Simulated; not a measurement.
# Li4AgBi2Ru: the cost of one run

All numbers below are computed with an electronic-structure code (DFT PBE, plane waves, PAW, spin-orbit coupling, non-collinear spin).

### Step 1. The system as given

The cell holds 8 atoms (AgBi2Li4Ru): a = 4.593 Å, b = 4.528 Å, c = 6.494 Å, α = 95.12°, β = 87.56°, γ = 91.19°.

Coordinates:

```
CELL_PARAMETERS angstrom
-3.27878 0.09688 3.21498
3.22995 -0.20333 3.16615
-0.30020 6.48664 -0.10645
ATOMIC_POSITIONS crystal
Ag 0.02070 0.53730 0.72471
Ru 0.47774 0.98371 0.22270
Bi 0.04470 0.95537 0.01448
Bi 0.54019 0.48985 0.49413
Li 0.01377 0.99742 0.48972
Li 0.49413 0.54530 0.01259
Li 0.03431 0.45645 0.30211
Li 0.51079 0.97299 0.72537
```

### Step 2. Dynamics

input.yaml reads:

```yaml
crystal:
  lattice:
    - [-3.278782, 0.096876, 3.214978]
    - [3.22995, -0.203326, 3.166146]
    - [-0.300202, 6.486641, -0.106451]
  atoms:
    - { symbol: Ag, position: [0.020703, 0.537302, 0.72471] }
    - { symbol: Ru, position: [0.477742, 0.983712, 0.222701] }
    - { symbol: Bi, position: [0.044697, 0.955371, 0.014481] }
    - { symbol: Bi, position: [0.540187, 0.489846, 0.494127] }
    - { symbol: Li, position: [0.013767, 0.997421, 0.489717] }
    - { symbol: Li, position: [0.494134, 0.545296, 0.012587] }
    - { symbol: Li, position: [0.034314, 0.456454, 0.30211] }
    - { symbol: Li, position: [0.51079, 0.972986, 0.725374] }
kpoints:
  mp_grid: { grid: [3, 3, 3] }
magnetization:
  noncollinear: true
  spin_orbit: true
scf:
  occupations: { method: gaussian, width: 0.1 }
hamiltonian:
  pseudopotentials: { kind: paw_fr }
  xc: pbe
basis:
  ecutwfc: 420
md:
  timestep: 1.0
  n_steps: 20
  ensemble: nve
  temperature: 100.0
  initial_velocities: maxwell_boltzmann
  seed: 431091
```

Run with:

```
$ dft run input.yaml --threads 2 --pin off --max-ram 2560MiB --backend cpu --events-out ev --progress --plain --runs-dir out
```

What time and memory should one allow on 2 threads of Arm Neoverse N1, shared host?

About 11 min, with a peak of 1.2 GiB.
